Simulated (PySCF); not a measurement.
# C5H7FO2: a tour of settings, part 2 of 2

PySCF 2.14.0. Atoms count from 0.

### 5 Shielding tensors: PBE/MINI

Job settings and geometry (Å):

```
{"job": {"kind": "nmr", "xc": "PBE", "basis": "MINI", "pop": true, "scf": {"conv": 0.001, "max_cycle": 66}}, "charge": 0, "multiplicity": 1}
C     -1.895458    -0.986420    -0.077212
C     -0.441638    -0.685176     0.019936
C      0.093089     0.547878    -0.052932
O      1.414812     0.866518     0.038556
C      2.339786    -0.172804     0.239081
C     -0.751114     1.732234    -0.252864
O     -1.930761     1.802536    -0.366847
F     -0.013596     2.871757    -0.306087
H     -2.441352    -0.513688     0.738488
H     -2.317325    -0.586099    -0.997688
H     -2.063337    -2.058717    -0.041506
H      0.213681    -1.531320     0.163358
H      3.313628     0.310091     0.290465
H      2.329144    -0.884386    -0.592951
H      2.146027    -0.704413     1.176291
```

With the program's defaults for keys left out, this is: GIAO PBE/MINI NMR shielding, non-relativistic, gas phase.

Log:

```text
final grid: 127664 points
cycle   1  E = -440.9400733160  dE =  1.522e+00  |g| = 7.996e-01  |ddm| = 6.000e+00
cycle   2  E = -440.0159084566  dE =  9.242e-01  |g| = 2.025e+00  |ddm| = 3.731e+00
cycle   3  E = -441.0345112035  dE = -1.019e+00  |g| = 6.108e-01  |ddm| = 3.026e+00
cycle   4  E = -441.1432068318  dE = -1.087e-01  |g| = 1.485e-01  |ddm| = 1.018e+00
cycle   5  E = -441.1484236002  dE = -5.217e-03  |g| = 7.214e-02  |ddm| = 2.769e-01
cycle   6  E = -441.1498247010  dE = -1.401e-03  |g| = 3.291e-02  |ddm| = 1.653e-01
cycle   7  E = -441.1501953076  dE = -3.706e-04  |g| = 5.462e-03  |ddm| = 6.163e-02
converged SCF energy = -441.1501953076

GIAO shielding tensors (ppm)
atom      isotropic    diamagn.    paramagn.     s11        s22        s33       span
  0 C      195.279     238.902     -43.623    181.594    200.007    204.236     22.642
  1 C      127.702     242.947    -115.245     67.088    112.418    203.600    136.512
  2 C      107.037     241.663    -134.625     42.776    115.734    162.602    119.826
  3 O      257.618     371.642    -114.023     58.495    315.013    399.347    340.852
  4 C      160.428     240.548     -80.119    136.663    144.725    199.897     63.233
  5 C      121.551     248.354    -126.804     51.864    138.065    174.723    122.859
  6 O     -163.345     384.017    -547.363   -547.940   -304.649    362.554    910.494
  7 F       61.221     458.597    -397.375   -207.570     23.614    367.619    575.189
  8 H       28.659      25.289       3.370     23.706     26.593     35.679     11.972
  9 H       28.539      25.339       3.200     23.478     26.942     35.195     11.717
 10 H       28.572      27.283       1.289     22.718     26.700     36.297     13.579
 11 H       25.309      27.227      -1.918     20.100     25.949     29.879      9.779
 12 H       26.375      27.088      -0.713     21.245     24.248     33.633     12.388
 13 H       27.069      25.138       1.931     22.948     24.959     33.298     10.350
 14 H       27.085      25.096       1.989     22.934     25.019     33.300     10.366
```

Run time: 11 s. Hardware: 1 thread of Arm Neoverse N1, shared host; peak memory 0.37 GiB.

The run ended normally, but its values are not to be used for the molecule: the SCF threshold of 0.001 Eh is far too loose; the basis MINI is minimal. Its shieldings differ from those of step 4 (PW91/pcSseg-1) by up to 101 ppm (C5).

### 6 Shielding tensors: mPW1PW91/MINI in benzene

Same as in step 5 but for these lines:

```diff
@@ -1,2 +1,2 @@
-{"job": {"kind": "nmr", "xc": "PBE", "basis": "MINI", "pop": true, "scf": {"conv": 0.001, "max_cycle": 66}}, "charge": 0, "multiplicity": 1}
+{"job": {"kind": "nmr", "xc": "mPW1PW91", "basis": "MINI", "solvent": "benzene", "pop": false}, "charge": 0, "multiplicity": 1}
 C     -1.895458    -0.986420    -0.077212
```

With the program's defaults for keys left out, this is: GIAO mPW1PW91/MINI NMR shielding, non-relativistic, IEF-PCM benzene.

Log:

```text
coarse grid: 13032 points
cycle   1  E = -441.3053098345  dE =  1.730e+00  |g| = 7.717e-01  |ddm| = 5.927e+00
cycle   2  E = -441.0462331300  dE =  2.591e-01  |g| = 1.296e+00  |ddm| = 2.705e+00
cycle   3  E = -441.4886373256  dE = -4.424e-01  |g| = 2.244e-01  |ddm| = 1.809e+00
cycle   4  E = -441.5047753395  dE = -1.614e-02  |g| = 6.007e-02  |ddm| = 4.273e-01
cycle   5  E = -441.5058211988  dE = -1.046e-03  |g| = 1.596e-02  |ddm| = 9.403e-02
cycle   6  E = -441.5058971930  dE = -7.599e-05  |g| = 5.131e-03  |ddm| = 3.185e-02
cycle   7  E = -441.5059055952  dE = -8.402e-06  |g| = 1.139e-03  |ddm| = 9.708e-03
final grid: 127664 points
cycle   8  E = -441.5501350893  dE = -9.575e-06  |g| = 4.306e-03  |ddm| = 1.845e-02
cycle   9  E = -441.5501315317  dE =  3.558e-06  |g| = 5.463e-03  |ddm| = 1.581e-02
cycle  10  E = -441.5501411140  dE = -9.582e-06  |g| = 9.914e-04  |ddm| = 9.861e-03
cycle  11  E = -441.5501414622  dE = -3.482e-07  |g| = 7.988e-05  |ddm| = 1.831e-03
cycle  12  E = -441.5501414639  dE = -1.750e-09  |g| = 3.412e-05  |ddm| = 1.565e-04
cycle  13  E = -441.5501414642  dE = -2.874e-10  |g| = 1.534e-05  |ddm| = 6.282e-05
converged SCF energy = -441.5501414642

GIAO shielding tensors (ppm)
atom      isotropic    diamagn.    paramagn.     s11        s22        s33       span
  0 C      201.041     238.947     -37.906    187.168    205.793    210.163     22.995
  1 C      126.915     242.848    -115.934     59.587    111.217    209.940    150.352
  2 C      108.175     241.450    -133.275     38.160    118.179    168.187    130.027
  3 O      286.002     371.993     -85.990    101.237    343.046    413.724    312.486
  4 C      165.776     240.378     -74.602    142.058    150.752    204.519     62.460
  5 C      121.750     247.772    -126.022     43.624    144.612    177.015    133.390
  6 O     -178.360     384.548    -562.908   -617.158   -312.874    394.953   1012.111
  7 F      125.350     459.015    -333.665   -158.066    138.131    395.986    554.051
  8 H       28.712      25.297       3.415     23.659     26.578     35.899     12.240
  9 H       28.603      25.357       3.246     23.435     26.953     35.420     11.985
 10 H       28.525      27.204       1.321     22.497     26.549     36.528     14.031
 11 H       24.862      27.043      -2.181     19.569     25.450     29.568      9.999
 12 H       26.410      27.041      -0.631     21.024     24.162     34.044     13.020
 13 H       27.141      25.130       2.012     22.852     25.062     33.510     10.659
 14 H       27.160      25.088       2.071     22.840     25.127     33.511     10.671
```

It took 7.8 s on 1 thread of Arm Neoverse N1, shared host; peak memory 0.45 GiB.

This run: σ C2 108.2, C5 121.8, C1 126.9, C4 165.8, H11 24.86, H12 26.90 ppm (means over like atoms).

### 7 Run by run: NMR shifts

Isotropic shieldings (ppm) of some atoms, chosen among heavy atoms and hydrogens apart, means over like atoms, with basis size and wall time:

```
                     run     C5     C2     C1    H11    H12      O6     O3  functions   time
           PW91/pcSseg-1   20.7   31.4   59.6  26.08  27.89  -111.2  206.9        171   54 s
mPW1PW91/MINI in benzene  121.8  108.2  126.9  24.86  26.90  -178.4  286.0         47  7.8 s
```

### 8 Summary of results

This closing draws on all 2 parts.

```
                                                              quantity                                            value
                        largest coupling of the table (PBE0/def2-SVPD)                         1J(C,F) C5–F7, -522.4 Hz
                                          lowest singlet (HF/def2-SVP)                      6.13 eV (202 nm), f = 0.291
                                                        lowest triplet                                          2.99 eV
                                13C shifts against TMS (PW91/pcSseg-1)              160.8, 150.1, 121.9, 57.1, 18.2 ppm
1H shifts against TMS (PW91/pcSseg-1, means over atoms taken as alike)                             5.57, 3.76, 2.30 ppm
                                17O shifts against H2O (PW91/pcSseg-1)                                 447.4, 129.2 ppm
                              19F shifts against CFCl3 (PW91/pcSseg-1)                                         25.6 ppm
                                          range of the shielding of C5                                20.7 to 121.8 ppm
                                         property runs in this session  5, of which 0 failed and 2 gave unsound results
```

In words: Single values in the summary come from the first sound run of each kind (PBE0/def2-SVPD; HF/def2-SVP; PW91/pcSseg-1), which need not be the best level. Of the pairs tabulated at PBE0/def2-SVPD, C5–F7 couples most strongly (-522.4 Hz; Fermi contact -486.2 Hz). Couplings across rotatable bonds belong to this one conformer; where others are populated, the observed values are averages. The lowest singlet, at 6.13 eV, is HOMO→LUMO 0.94 and is bright. The lowest triplet lies 3.14 eV below the lowest singlet (triplets in Tamm-Dancoff, singlets in full TDDFT). H11 (hydrogen on a β carbon of a C=C–C=O unit) lies farthest downfield among hydrogen, at 5.57 ppm; a vinylic proton, deshielded by the sp2 carbon and the C=C anisotropy. At PW91/pcSseg-1: Shielding is most anisotropic at O6 (span 575 ppm, paramagnetic term -515 ppm). Across the 2 runs the shielding of C5 moves most, between 20.7 (PW91/pcSseg-1) and 121.8 ppm (mPW1PW91/MINI in benzene). A minimal basis is unusable for shieldings, so that end is no result. Couplings from bases without tight functions are rough.
